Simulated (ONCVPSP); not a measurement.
**Silver: generating and testing an ONCV potential**

Aim: build the potential from the settings below, then test how well it stands in for the atom: other configurations, scattering, ghost states and the plane-wave cutoff that it needs.

Method: ONCVPSP 4.0.1, PBE, scalar-relativistic.

### Step 1. The atom and the settings

The settings as typed:

```json
{
 "element": "silver (Ag, Z = 47)",
 "type": "optimised norm-conserving Vanderbilt (ONCV)",
 "frozen core": "[Ar] 3d10",
 "valence charge": "19",
 "reference configuration": "4s2 4p6 4d10 5p1",
 "partial waves": "4s: rc 0.95 bohr, ncon 4, nbas 7, qcut 6.6 1/bohr, 2 projectors, debl 3.9 Ha; 4p+5p: rc 1.45 bohr, ncon 4, nbas 7, qcut 11.3 1/bohr, 2 projectors; 4d: rc 1.35 bohr, ncon 4, nbas 7, qcut 7.6 1/bohr, 2 projectors, debl 1.6 Ha",
 "local potential": "polynomial inside 0.80 bohr (lpopt 5, dvloc0 2 Ha)",
 "core correction": "Teter function, fcfact 3.75, rcfact 1.45"
}
```

The nodes and maxima of the atom's own shells, from an earlier all-electron run, set the scale for the radii.

All-electron outer shells of the reference configuration (PBE, scalar-relativistic, ld1.x):

```json
{"shell": "3d", "level (eV)": "-360.43", "outermost node (bohr)": "–", "outermost maximum (bohr)": "0.27"}
{"shell": "4s", "level (eV)": "-97.07", "outermost node (bohr)": "0.44", "outermost maximum (bohr)": "0.82"}
{"shell": "4p", "level (eV)": "-60.61", "outermost node (bohr)": "0.44", "outermost maximum (bohr)": "0.88"}
{"shell": "4d", "level (eV)": "-9.43", "outermost node (bohr)": "0.43", "outermost maximum (bohr)": "1.04"}
{"shell": "5s", "level (eV)": "-5.76", "outermost node (bohr)": "1.11", "outermost maximum (bohr)": "2.43"}
{"shell": "5p", "level (eV)": "-1.69", "outermost node (bohr)": "1.25", "outermost maximum (bohr)": "3.58"}
```

### Step 2. The generation run

Ag.dat reads:

```
# ATOM AND REFERENCE CONFIGURATION
# atsym  z   nc   nv     iexc    psfile
  Ag 47.00    6    4        4      upf
#
#   n    l    f
    1    0    2.00
    2    0    2.00
    2    1    6.00
    3    0    2.00
    3    1    6.00
    3    2   10.00
    4    0    2.00
    4    1    6.00
    4    2   10.00
    5    1    1.00
#
# PSEUDOPOTENTIAL AND OPTIMIZATION
# lmax
    2
#
#   l,   rc,      ep,       ncon, nbas, qcut
    0    0.95    0.00    4    7    6.60
    1    1.45    0.00    4    7   11.30
    2    1.35    0.00    4    7    7.60
#
# LOCAL POTENTIAL
# lloc, lpopt,  rc(5),   dvloc0
    4    5    0.80    2.00
#
# VANDERBILT-KLEINMAN-BYLANDER PROJECTORs
# l, nproj, debl
    0    2    3.90
    1    2    1.80
    2    2    1.60
#
# MODEL CORE CHARGE
# icmod, fcfact, rcfact
    3    3.75    1.45
#
# LOG DERIVATIVE ANALYSIS
# epsh1, epsh2, depsh
   -5.00    5.00    0.04
#
# OUTPUT GRID
# rlmax, drl
    6.00    0.01
#
# TEST CONFIGURATIONS
# ncnf
    4
# nvcnf
#   n    l    f
    5
    4    0    2.00
    4    1    6.00
    4    2   10.00
    5    1    0.00
    5    0    1.00
#
    4
    4    0    2.00
    4    1    6.00
    4    2   10.00
    5    1    0.00
#
    4
    4    0    2.00
    4    1    6.00
    4    2    9.00
    5    1    0.00
#
    5
    4    0    2.00
    4    1    6.00
    4    2   10.00
    5    1    0.00
    5    0    0.50
#
```

Started as:

```bash
oncvpsp.x < Ag.dat > Ag.out
```

The output, Ag.out (without the consistency checks and plot data):

```text
ONCVPSP  (Optimized Norm-Conservinng Vanderbilt PSeudopotential)
scalar-relativistic version 4.0.1

#   n    l    f        energy (Ha)
    1    0    2.00    -9.3094997E+02
    2    0    2.00    -1.3712854E+02
    2    1    6.00    -1.2300532E+02
    3    0    2.00    -2.5198047E+01
    3    1    6.00    -2.0559378E+01
    3    2   10.00    -1.3245469E+01
    4    0    2.00    -3.5673607E+00
    4    1    6.00    -2.2271966E+00
    4    2   10.00    -3.4664451E-01
    5    1    1.00    -6.2126643E-02

Reference configufation results
  iterations    31
  all-electron total energy (Ha)   -5.31589274D+03

Begin loop to  construct optimized pseudo wave functions
and semi-local pseudopoentials for all angular momenta

   Wellstate for l =  0  n =  5
     eigenvalue =   0.3326
     asymptotic potential =   0.8326
     half-point radius =  1.9793

Calculating optimized projector #   1

 for l=   0

    Fraction of norm inside rc  0.584040
    Optimizing pswf for qcut=   6.60 a_B^-1,  ecut=  21.78 Ha
    Residual kinetic energy error=  6.77D-02 Ha

    Energy error per electron        Cutoff
         Ha          eV             Ha
         0.01000     0.27211       85.32
         0.00100     0.02721      126.26
         0.00010     0.00272      147.11
         0.00001     0.00027      204.48

Calculating optimized projector #   2

 for l=   0

    Fraction of norm inside rc  0.066431
    Optimizing pswf for qcut=   6.60 a_B^-1,  ecut=  21.78 Ha
    Residual kinetic energy error=  2.15D-02 Ha

    Energy error per electron        Cutoff
         Ha          eV             Ha
         0.01000     0.27211       25.50
         0.00100     0.02721       86.46
         0.00010     0.00272      176.61
         0.00001     0.00027      208.71

Calculating optimized projector #   1

 for l=   1

    Fraction of norm inside rc  0.889953
    Optimizing pswf for qcut=  11.31 a_B^-1,  ecut=  63.94 Ha
    Residual kinetic energy error=  9.83D-08 Ha

    Energy error per electron        Cutoff
         Ha          eV             Ha
         0.01000     0.27211       14.91
         0.00100     0.02721       34.39
         0.00010     0.00272       43.32
         0.00001     0.00027       50.29

Calculating optimized projector #   2

 for l=   1

    Fraction of norm inside rc  0.014059
    Optimizing pswf for qcut=  11.31 a_B^-1,  ecut=  63.94 Ha
    Residual kinetic energy error=  3.31D-09 Ha

    Energy error per electron        Cutoff
         Ha          eV             Ha
         0.01000     0.27211        8.72
         0.00100     0.02721       13.68
         0.00010     0.00272       33.11
         0.00001     0.00027       43.26

   Wellstate for l =  2  n =  5
     eigenvalue =   1.2534
     asymptotic potential =   1.7534
     half-point radius =  2.8327

Calculating optimized projector #   1

 for l=   2

    Fraction of norm inside rc  0.558562
    Optimizing pswf for qcut=   7.61 a_B^-1,  ecut=  28.92 Ha
    Residual kinetic energy error=  1.64D-03 Ha

    Energy error per electron        Cutoff
         Ha          eV             Ha
         0.01000     0.27211       23.76
         0.00100     0.02721       31.25
         0.00010     0.00272       83.69
         0.00001     0.00027       98.97

Calculating optimized projector #   2

 for l=   2

    Fraction of norm inside rc  0.142153
    Optimizing pswf for qcut=   7.61 a_B^-1,  ecut=  28.92 Ha
    Residual kinetic energy error=  1.34D-03 Ha

    Energy error per electron        Cutoff
         Ha          eV             Ha
         0.01000     0.27211       23.15
         0.00100     0.02721       29.66
         0.00010     0.00272       48.85
         0.00001     0.00027       85.29

Construct Vanderbilt / Kleinmman-Bylander projectors

B matrix Hermiticity error, ll=   0
   1   2    7.9532E-04

  Orthonormal projector coefficients  2.8564E+01  7.4761E+00

B matrix Hermiticity error, ll=   1
   1   2    1.4050E-04

  Orthonormal projector coefficients  1.4935E+01  2.0308E+00

B matrix Hermiticity error, ll=   2
   1   2    2.3290E-04

  Orthonormal projector coefficients  1.0134E+01  3.8516E+00

Model core correction analysis
  based on d2Exc/dn_idn_j

d2excae - all-electron derivatives

   -3.415245D-02   -3.046105D-02   -1.888450D-02   -6.042969D-04
   -3.046121D-02   -2.840726D-02   -1.949896D-02   -6.664720D-04
   -1.888472D-02   -1.949907D-02   -1.882384D-02   -3.090717D-03
   -6.042894D-04   -6.663770D-04   -3.088523D-03   -2.990744D-02

d2excps - pseudofunction derivatives with no core correction

   -3.812542D-02   -3.385973D-02   -2.064104D-02   -7.055150D-04
   -3.385997D-02   -3.115418D-02   -2.074054D-02   -7.618990D-04
   -2.064137D-02   -2.074067D-02   -1.961417D-02   -3.125737D-03
   -7.055154D-04   -7.618102D-04   -3.123543D-03   -2.991122D-02

rms 2nd derivative error    1.876712E-03

rmatch, rhocmatch    0.6078   26.5266

Teter function model core charge with specified parameters

d2excps - pseudofunction derivatives with core correction

   -3.177034D-02   -2.849728D-02   -1.867435D-02   -5.490639D-04
   -2.849745D-02   -2.659801D-02   -1.911788D-02   -6.265992D-04
   -1.867453D-02   -1.911794D-02   -1.899317D-02   -3.076653D-03
   -5.490528D-04   -6.265012D-04   -3.074458D-03   -2.990720D-02

rms 2nd derivative error    1.033132E-03

Pseudoatom total energy -147.054698

Diagnostic tests using Vanderbilt-Kleinman-Bylander pseudopotentials
  1 or more projectors used as specified by nproj input data

   l    rcore       rmatch      e in        delta e   norm test  slope test

   0   0.9519703   0.9808742  -3.5673607  -0.0000932   1.0002178   1.0002797
   0   0.9519703   0.9808742   0.3326393  -0.0000274   1.0007084   1.0007084

   1   1.4557273   1.4999263  -2.2271966  -0.0000029   1.0001797   1.0001890
   1   1.4557273   1.4999263  -0.0621266   0.0000026   1.0000736   1.0000630

   2   1.3548907   1.3960281  -0.3466445   0.0000079   1.0001136   1.0001465
   2   1.3548907   1.3960281   1.2533555   0.0000282   1.0003193   1.0003193

 Testing for bound ghosts
   n   l    E NL Schr. Eq   E Basis Diag.   E Cutoff

   1   0       -3.567454       -3.566645    207.06

   2   1       -2.227200       -2.227189    105.57
   3   1       -0.062124        0.165795    105.57

   3   2       -0.346637       -0.339199    140.43

 Testing for highly-localized positive-energy ghosts
       l    <radius>/rc     E Basis Diag.   E Cutoff

       0        0.282886        6.616069    207.06  WARNING - GHOST(+)

Test configuration 0

   n   l     f        eae           eps        diff
   1   0  2.0000 -930.94997041
   2   0  2.0000 -137.12853576
   2   1  6.0000 -123.00532348
   3   0  2.0000  -25.19804710
   3   1  6.0000  -20.55937751
   3   2 10.0000  -13.24546923
   4   0  2.0000   -3.56736070   -3.56745391   -9.32D-05
   4   1  6.0000   -2.22719660   -2.22719955   -2.94D-06
   4   2 10.0000   -0.34664451   -0.34663657    7.94D-06
   5   1  1.0000   -0.06212664   -0.06212405    2.59D-06

    Total energies and differences
      AE_ref= -5.31589274D+03  AE_tst= -5.31589274D+03  dif=  0.00D+00
      PS_ref= -1.47054698D+02  PS_tst= -1.47054698D+02  dif= -1.11D-12
      PSP excitation error=  1.11D-12

Test configuration 1

   n   l     f        eae           eps        diff
   1   0  2.0000 -930.87678786
   2   0  2.0000 -137.05765162
   2   1  6.0000 -122.93436299
   3   0  2.0000  -25.12614981
   3   1  6.0000  -20.48749408
   3   2 10.0000  -13.17380009
   4   0  2.0000   -3.49308877   -3.49307994    8.83D-06
   4   1  6.0000   -2.15230783   -2.15227210    3.57D-05
   4   2 10.0000   -0.27354493   -0.27353754    7.38D-06
   5   0  1.0000   -0.16188004   -0.16187191    8.13D-06

    Total energies and differences
      AE_ref= -5.31589274D+03  AE_tst= -5.31603482D+03  dif= -1.42D-01
      PS_ref= -1.47054698D+02  PS_tst= -1.47196803D+02  dif= -1.42D-01
      PSP excitation error=  2.10D-05

Test configuration 2

   n   l     f        eae           eps        diff
   1   0  2.0000 -931.17794105
   2   0  2.0000 -137.35471882
   2   1  6.0000 -123.23165041
   3   0  2.0000  -25.42459222
   3   1  6.0000  -20.78592568
   3   2 10.0000  -13.47187614
   4   0  2.0000   -3.79534359   -3.79553762   -1.94D-04
   4   1  6.0000   -2.45573665   -2.45579635   -5.97D-05
   4   2 10.0000   -0.57471253   -0.57470350    9.03D-06

    Total energies and differences
      AE_ref= -5.31589274D+03  AE_tst= -5.31574974D+03  dif=  1.43D-01
      PS_ref= -1.47054698D+02  PS_tst= -1.46911679D+02  dif=  1.43D-01
      PSP excitation error= -2.40D-05

Test configuration 3

   n   l     f        eae           eps        diff
   1   0  2.0000 -931.71426486
   2   0  2.0000 -137.89520165
   2   1  6.0000 -123.77184656
   3   0  2.0000  -25.96282433
   3   1  6.0000  -21.32416253
   3   2 10.0000  -14.01061277
   4   0  2.0000   -4.32171691   -4.32160063    1.16D-04
   4   1  6.0000   -2.97584812   -2.97577691    7.12D-05
   4   2  9.0000   -1.06173819   -1.06170066    3.75D-05

    Total energies and differences
      AE_ref= -5.31589274D+03  AE_tst= -5.31493707D+03  dif=  9.56D-01
      PS_ref= -1.47054698D+02  PS_tst= -1.46098953D+02  dif=  9.56D-01
      PSP excitation error= -7.68D-05

Test configuration 4

   n   l     f        eae           eps        diff
   1   0  2.0000 -931.02046394
   2   0  2.0000 -137.19952226
   2   1  6.0000 -123.07633079
   3   0  2.0000  -25.26866644
   3   1  6.0000  -20.63000604
   3   2 10.0000  -13.31615014
   4   0  2.0000   -3.63745703   -3.63753681   -7.98D-05
   4   1  6.0000   -2.29727108   -2.29727479   -3.70D-06
   4   2 10.0000   -0.41776100   -0.41775140    9.60D-06
   5   0  0.5000   -0.28352925   -0.28351849    1.08D-05

    Total energies and differences
      AE_ref= -5.31589274D+03  AE_tst= -5.31592395D+03  dif= -3.12D-02
      PS_ref= -1.47054698D+02  PS_tst= -1.47085917D+02  dif= -3.12D-02
      PSP excitation error=  3.22D-06
```

It took 3.5 s on 1 thread, shared host.

All-electron and pseudo partial waves u(r) = r·R(r), from the program's wave files:

| r (bohr) | 4s AE | 4s PS |
| --- | --- | --- |
| 0.072 | 0.3870 | 0.0417 |
| 0.145 | 0.1120 | 0.1037 |
| 0.217 | -0.5012 | 0.1904 |
| 0.290 | -0.6744 | 0.2972 |
| 0.362 | -0.4420 | 0.4137 |
| 0.435 | -0.0201 | 0.5453 |
| 0.507 | 0.4094 | 0.6957 |
| 0.580 | 0.7681 | 0.8662 |
| 0.652 | 1.0162 | 1.0296 |
| 0.725 | 1.1633 | 1.1560 |
| 0.798 | 1.2219 | 1.2177 |
| 0.870 | 1.2140 | 1.2132 |
| 0.942 | 1.1611 | 1.1608 |
| 1.015 | 1.0787 | 1.0784 |
| 1.088 | 0.9809 | 0.9807 |
| 1.160 | 0.8789 | 0.8787 |
| 1.232 | 0.7777 | 0.7776 |
| 1.305 | 0.6801 | 0.6799 |
| 1.378 | 0.5898 | 0.5897 |
| 1.450 | 0.5092 | 0.5090 |
| 1.522 | 0.4372 | 0.4371 |
| 1.595 | 0.3729 | 0.3728 |
| 1.668 | 0.3168 | 0.3167 |
| 1.740 | 0.2689 | 0.2688 |
| 1.812 | 0.2276 | 0.2275 |
| 1.885 | 0.1917 | 0.1917 |

Densities times 4π (e/bohr³); a dash where the program caps the true core:

| r (bohr) | pseudo valence | true core | model core |
| --- | --- | --- | --- |
| 0.072 | 1.005 | – | 97.39 |
| 0.217 | 4.804 | – | 82.04 |
| 0.362 | 11.96 | – | 57.83 |
| 0.507 | 20.46 | 86.52 | 33.67 |
| 0.652 | 26.62 | 15.59 | 15.83 |
| 0.798 | 26.23 | 2.592 | 5.715 |
| 0.942 | 20.41 | 0.4351 | 1.5 |
| 1.088 | 13.66 | 0.07216 | 0.2302 |
| 1.232 | 8.615 | 0.01255 | 0.01113 |
| 1.378 | 5.299 | 0.002174 | 0.0009679 |
| 1.522 | 3.291 | 0.000397 | 0.00176 |
| 1.668 | 2.061 | 7.214e-05 | 0.0002339 |
| 1.812 | 1.325 | 1.369e-05 | 2.69e-05 |

### Step 3. Transferability, from the output's test configurations

Energies count from the reference configuration 4s2 4p6 4d10 5p1; the error is all-electron less pseudo.

```csv
valence configuration,charge,ΔE all-electron (eV),error AE − PS (meV)
4s2 4p6 4d10 5s1 5p0,0,-3.866,+0.6
4s2 4p6 4d10 5p0,+1,3.891,-0.7
4s2 4p6 4d9 5p0,+2,26.005,-2.1
4s2 4p6 4d10 5s0.5 5p0,+0.5,-0.849,+0.1
```

### Step 4. Scattering by logarithmic derivatives

Taken from the files of the generation run. The phase is arctan(r·R′/R) of the radial function R, unwrapped, with energies in Ha. A pole is an energy at which the radial function vanishes at the test radius. The pseudo phase is shifted by a multiple of π to meet the all-electron one at the reference energy. Levels narrower than the energy grid can be missing from the poles. The last column is the largest difference on the grid between −0.5 and +0.5 Ha.

| channel | radius (bohr) | reference (Ha) | poles AE | poles PS | window around the reference with phases within 0.05 rad (Ha) | largest difference near zero (rad) |
| --- | --- | --- | --- | --- | --- | --- |
| s | 0.96 | -3.57 | 3.23 | 3.22 | the whole range | 0.000 |
| p | 1.47 | -0.06 | -1.35 | -1.35 | the whole range | 0.000 |
| d | 1.37 | -0.35 | 1.74 | 1.74 | the whole range | 0.000 |

Phases (rad) along the scan:

| E (Ha) | s AE | s PS | p AE | p PS |
| --- | --- | --- | --- | --- |
| -4.96 | -0.698 | -0.698 | 1.162 | 1.162 |
| -4.48 | -0.865 | -0.865 | 1.084 | 1.084 |
| -4.00 | -0.995 | -0.995 | 0.946 | 0.946 |
| -3.52 | -1.097 | -1.097 | 0.640 | 0.640 |
| -3.04 | -1.177 | -1.177 | -0.149 | -0.149 |
| -2.56 | -1.242 | -1.242 | -1.010 | -1.010 |
| -2.08 | -1.295 | -1.295 | -1.359 | -1.359 |
| -1.60 | -1.339 | -1.339 | -1.517 | -1.517 |
| -1.12 | -1.376 | -1.376 | -1.613 | -1.613 |
| -0.64 | -1.408 | -1.408 | -1.683 | -1.683 |
| -0.16 | -1.436 | -1.436 | -1.745 | -1.745 |
| 0.32 | -1.461 | -1.461 | -1.808 | -1.808 |
| 0.80 | -1.483 | -1.483 | -1.880 | -1.880 |
| 1.28 | -1.503 | -1.503 | -1.972 | -1.972 |
| 1.76 | -1.522 | -1.522 | -2.104 | -2.104 |
| 2.24 | -1.539 | -1.539 | -2.317 | -2.318 |
| 2.72 | -1.555 | -1.555 | -2.687 | -2.691 |
| 3.20 | -1.570 | -1.570 | -3.250 | -3.258 |
| 3.68 | -1.584 | -1.585 | -3.771 | -3.779 |
| 4.16 | -1.598 | -1.600 | -4.088 | -4.095 |
| 4.64 | -1.612 | -1.614 | -4.269 | -4.275 |

### Step 5. Plane-wave cutoff and ghosts

From the same output: the cutoffs (Ha) at which the residual kinetic energy of the hardest occupied pseudo-wave falls to 1 and 0.1 mHa per electron are 126 Ha and 147 Ha.

The program's own ghost test: no bound ghost flagged; GHOST(+) flagged for s at 180.0 eV.

Cutoff (Ha) at which the first wave of each channel reaches a given error (Ha per electron):

| error | s | p | d |
| --- | --- | --- | --- |
| 1.0e-02 | 85.3 | 14.9 | 23.8 |
| 3.2e-03 | 112.2 | 28.4 | 27.1 |
| 1.0e-03 | 126.3 | 34.4 | 31.3 |
| 3.2e-04 | 136.7 | 39.3 | 55.0 |
| 1.0e-04 | 147.1 | 43.3 | 83.7 |
| 3.2e-05 | 181.8 | 47.1 | 92.2 |
| 1.0e-05 | 204.5 | 50.3 | 99.0 |

### Step 6. Outcome

| quantity | value |
| --- | --- |
| cutoffs for 1 and 0.1 mHa per electron, occupied waves | 126 Ha and 147 Ha |
| bound ghosts | none found |
| GHOST(+) flags | s at 180 eV |
| largest test error (AE − PS) | -2.1 meV, for 4s2 4p6 4d9 5p0 |
| largest phase difference near zero energy, channels read | 0.000 rad |
| rms error of d²Exc/dn², without and with the model core | 1.88 and 1.03 mHa |

In words: By total energies transferability is very good: the largest error is 2.1 meV on 26.0 eV, for 4s2 4p6 4d9 5p0. By its cutoff, 126 Ha for the looser tolerance, it is very hard. At the looser tolerance the 4s wave is the slowest; 4p needs 34 Ha. No bound ghost shows below the valence levels. Near zero energy the phases of the channels with partial waves agree within 0.001 rad. The program also flags highly localised states, GHOST(+) (s). These are tests on the free atom; a crystal test is still owed.
